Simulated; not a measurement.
**KH (CsCl type): testing the settings of Wannier runs**

Aim: run 2 Wannier inputs for KH (CsCl type) as typed, and read from each log whether it ends well.

Method: plane waves, PAW; the settings change from run to run, as each input shows.

1 further run of the same task is left out (it didn't finish).

## Step 1: The system as given

The structure is cubic, space group Pm-3m (No. 221). The conventional cell has a = 3.364 Å, b = 3.364 Å, c = 3.364 Å, α = 90.00°, β = 90.00°, γ = 90.00°. K (site symmetry m-3m) has 8 H at 2.91 Å as nearest neighbours. H (site symmetry m-3m) is surrounded by 8 K at 2.91 Å.

As a file:

```cif
data_structure
_symmetry_space_group_name_H-M 'P 1'
_symmetry_Int_Tables_number 1
_cell_length_a 3.3644
_cell_length_b 3.3644
_cell_length_c 3.3644
_cell_angle_alpha 90.000
_cell_angle_beta 90.000
_cell_angle_gamma 90.000
_cell_volume 38.08
loop_
_atom_site_label
_atom_site_type_symbol
_atom_site_fract_x
_atom_site_fract_y
_atom_site_fract_z
_atom_site_occupancy
K1 K 0.00000 0.00000 0.00000 1
H1 H 0.50000 0.50000 0.50000 1
```

Cell and atoms come from an earlier r2SCAN relaxation.

## Step 2: Run 1

File input.yaml:

```yaml
crystal:
  lattice:
    - [3.3644112237, 0.0, 0.0]
    - [0.0, 3.3644112237, 0.0]
    - [0.0, 0.0, 3.3644112237]
  atoms:
    - { symbol: K, position: [0.0, 0.0, 0.0] }
    - { symbol: H, position: [0.5, 0.5, 0.5] }
kpoints:
  mp_grid: { grid: [6, 6, 6] }
  band_path:
    path:
      - [[0.0, 0.0, 0.0], [9.634568552202e-52, 0.5, -9.540698289354e-36], [0.5, 0.5, -1.049476811829e-34], [0.0, 0.0, 0.0], [0.5, 0.5, 0.5], [9.634568552202e-52, 0.5, -9.540698289354e-36]]
      - [[0.5, 0.5, 0.5], [0.5, 0.5, -1.049476811829e-34]]
    npoints: 10
hamiltonian:
  xc: pbe
scf:
  occupations: { method: fixed }
  n_extra_bands: 6
output:
  forces: false
  stress: false
  eigenvalues: true
  wannier:
    kmesh: [6, 6, 6]
    projections: [{ species: Si, l: p }]
    minimise: true
    write_hr: true
    conv_tol: 1.0e-08
    max_iter: 1000
    disentanglement: { window: [-6.18, 18.07], frozen_window: [1.32, 5.67] }
```

Run with:

```
$ dft run input.yaml --threads 4 --pin off --max-ram 3686MiB --backend cpu --events-out ev --progress --plain --runs-dir out
```

Standard output:

```text
Error: inconsistent input (output.wannier.projections[].species, crystal.atoms): output.wannier: Si is not a species of this cell
```

Wall time 0.05 s (4 threads of Arm Neoverse V1, shared host); peak memory 0.069 GiB.

**Diagnosis.** The program refused the input. The projections name an element that isn't in the cell. To mend it, name an element of the cell.

## Step 3: Run 2

Changes to input.yaml since step 2:

```diff
@@ -26,3 +26,3 @@
     kmesh: [6, 6, 6]
-    projections: [{ species: Si, l: p }]
+    projections: [{ species: H, l: s, shell: 1 }]
     minimise: true
@@ -31,2 +31,2 @@
     max_iter: 1000
-    disentanglement: { window: [-6.18, 18.07], frozen_window: [1.32, 5.67] }
+    disentanglement: { window: [-14.84, 11.0], frozen_window: [-1.26, 9.6] }
```

Run with:

```
$ dft run input.yaml --threads 4 --pin off --max-ram 3686MiB --backend cpu --events-out ev --progress --plain --runs-dir out
```

Standard output:

```text
Warning: RAYON_NUM_THREADS=4 ignored (pool sized by the plan → 4); use --threads N
scf.n_extra_bands = 6 over 5 filled bands (N_el = 10.0): the run solves 11 bands
Engine: dft, aarch64-unknown-linux-gnu
Pseudopotentials: kind: paw
Pseudopotential: K, paw, valence charge 9, recommended cutoff 420 eV (normal), K.paw
Pseudopotential: H, paw, valence charge 1, recommended cutoff 420 eV (normal), H.paw
Functional definition: PBE
  parameter kappa = 0.804
  parameter beta = 0.06672455060314922
  exchange = pbe_x(kappa = kappa, mu = beta*pi^2/3)
  correlation = pbe_c(beta = beta)
Crystal: 2 atoms, lattice volume = 38.083 Å³
Basis set: ecut = 420 eV, 739 PW (Γ)
Bands: 11, of which v1, the nominal top of the filled ones, is band 5 counted from 1 (4 counted from 0)
Symmetry: 48 space group operations
Space group: Pm-3m (ITA 221), of the structure as read, at distance tolerance 3.4e-5 Å
k-points: 20 of 216
Non-local potential: K, projectors of the file, l = 0: 3, l = 1: 2, l = 2: 2
Non-local potential: H, projectors of the file, l = 0: 2, l = 1: 1
PAW form: soft (Blöchl's): semilocal exchange-correlation on the pseudo side does not see the compensation charge
PAW one-centre angular grid: K, 110 points (default); XC on 64 Gauss nodes
PAW one-centre angular grid: H, 110 points (default); XC on 64 Gauss nodes
Initial density: superposition of atomic densities (neutral atoms: chi_scale 0, normalization atom), corrected by the library's trained network
Initial wavefunctions: pseudopotential atomic-orbital guess
Functional: x = pbe(κ = 0.804, μ = 0.2195149727645171), c = pbe(β = 0.06672455060314922)
SCF iter   1: F=—  HF=-1553.897163 eV  |F-HF|=—  |Δ(HF+E_count)|=         —  Δρ=5.35e-4  dr2=1.46e-4  ethr=1.77e-3  ⟨swp⟩=4.0  Hψ=1261  notcnv=0  defer=66
preconditioner: auto → none  [insulator: Δε(μ)=2.235 eV  Ē_g=17.786 eV  n_scr=6 (ndim 8)  ℏωp=17.0 eV  f_vac=0.000  ε∞_Penn≈1.9]
SCF iter   2: F=—  HF=-1553.897101 eV  |F-HF|=—  |Δ(HF+E_count)|=   6.28e-5  Δρ=3.66e-4  dr2=3.47e-5  ethr=1.46e-6  ⟨swp⟩=2.1  Hψ=519  notcnv=0  defer=78
SCF iter   3: F=—  HF=-1553.897134 eV  |F-HF|=—  |Δ(HF+E_count)|=   3.31e-5  Δρ=1.28e-4  dr2=3.47e-6  ethr=3.47e-7  ⟨swp⟩=3.0  Hψ=287  notcnv=0  defer=61
SCF iter   4: F=—  HF=-1553.897145 eV  |F-HF|=—  |Δ(HF+E_count)|=   1.13e-5  Δρ=2.81e-5  dr2=1.82e-7  ethr=3.47e-8  ⟨swp⟩=3.0  Hψ=287  notcnv=0  defer=77
iter 5 did not close the SCF: its close was put off for the readings that it lacked (scf_convergence_deferred on its scf_iter line)
SCF iter   5: F=-1553.897146 eV  HF=-1553.897146 eV  |F-HF|=1.94e-9  |Δ(HF+E_count)|=   7.50e-7  Δρ=4.99e-6  dr2=8.67e-9  ethr=1.82e-9  ⟨swp⟩=2.5  Hψ=267  notcnv=0  defer=78
SCF iter   6: F=-1553.897146 eV  HF=-1553.897146 eV  |F-HF|=1.63e-10  |Δ(HF+E_count)|=   3.48e-9  Δρ=1.30e-6  dr2=7.03e-10  ethr=8.67e-11  ⟨swp⟩=5.0  Hψ=1286  notcnv=0
SCF 1 converged in 6 iterations: F = -1553.897146 eV  dr2 = 7.03e-10
NSCF: frozen V_eff on 62 k-points
NSCF: frozen V_eff on 23 k-points
the Wannier pass solved 23 of the 216 points of its mesh, and has the states at the others by symmetry: states obtained by the crystal's operations at points that were solved too leave a residual of 2.61e-13 eV (read by the count's bands and the next), within 4.76e-6 eV
NSCF: frozen V_eff on 23 k-points
the Wannier pass solved 23 of the 216 points of its mesh, and has the states at the others by symmetry: states obtained by the crystal's operations at points that were solved too leave a residual of 4.41e-13 eV (read by the count's bands and the next), within 4.76e-6 eV
SCF converged after 6 iterations
Free energy (F): -1553.897146 eV
Harris-Foulkes:  -1553.897146 eV  (|F-HF|=1.63e-10)
Internal energy: -1553.897146 eV  (E = F + TS)
E sigma→0 (E₀):  -1553.897146 eV
Fermi energy:    3.817299 eV
--- Per-component energies (eV) ---
  E_band       = -109.757518
  E_kinetic    = 267.482828
  E_local      = -574.855229  (includes V_loc(G=0)·N_el)
  E_nonlocal   = 13.975682
  E_hartree    = 194.923552
  E_xc         = -144.374764
  E_vxc        = -176.793983  (∫ρ·V_xc dr)
  E_paw        = -782.269882  (= ΣΔE_a)
  E_vpaw       = -29.412421  (= ΣTr[D̂ρ^β])
  E_aug_tail   = -0.001067  (compensation charges beyond the density's cutoff)
  E_ewald      = -528.778266
  E_smearing   = -0.000000  (= −TS)
  E_closure    = 0.000000  (closes the sum)
  Σ components = -1553.897146   (vs F -1553.897146, Δ=0.00e0)
--- Band table (eV; the first three rows and the last of 20) ---
  k-point 0: bands = ["-26.7295", "-9.8649", "-9.8649", "-9.8649", "0.3553", "8.5704", "8.5704", "11.9668", "13.5668", "13.5668", "13.5668"]
  k-point 1: bands = ["-26.7100", "-10.0608", "-9.8481", "-9.8481", "0.7345", "8.4859", "8.7580", "11.3441", "12.5773", "12.5773", "13.6259"]
  k-point 2: bands = ["-26.6707", "-10.4288", "-9.8142", "-9.8142", "1.6558", "7.0843", "9.1928", "11.4879", "11.4879", "12.4818", "13.7481"]
  k-point 19: bands = ["-26.5068", "-10.3436", "-10.3436", "-10.3436", "3.8173", "7.4625", "7.4625", "7.4625", "14.6179", "14.6179", "14.6179"]
WARN: one of the run's output files is refused, and neither it nor the files that depend on it are written in full: <dir> frozen window holds 3 > num_wann = 1 bands at ik = 0 (ik counts from 0, the k-points of the .win, .mmn and .eig files from 1)
Error: frozen window holds 3 > num_wann = 1 bands at ik = 0 (ik counts from 0, the k-points of the .win, .mmn and .eig files from 1)
```

Run time: 0.83 s. Hardware: 4 threads of Arm Neoverse V1, shared host; peak memory 0.27 GiB.

Diagnosis: It ended in an error. The frozen window holds more states than there are functions. To mend it, project on all shells that make up the frozen bands, or narrow the frozen window.

## Step 4: Summary

| run | settings | ended | fault | time |
| --- | --- | --- | --- | --- |
| 1 | PBE, 0 functions, 6×6×6, window -6.18 to 18.07 eV, frozen 1.32 to 5.67 eV | refused | the projections name an element that isn't in the cell | 0.05 s |
| 2 | PBE, 1 functions, 6×6×6, window -14.84 to 11 eV, frozen -1.26 to 9.6 eV | stopped by an error | the frozen window holds more states than there are functions | 0.83 s |

1 refused, 1 stopped by an error. No run passed without a fault or warning, so no result is quoted.
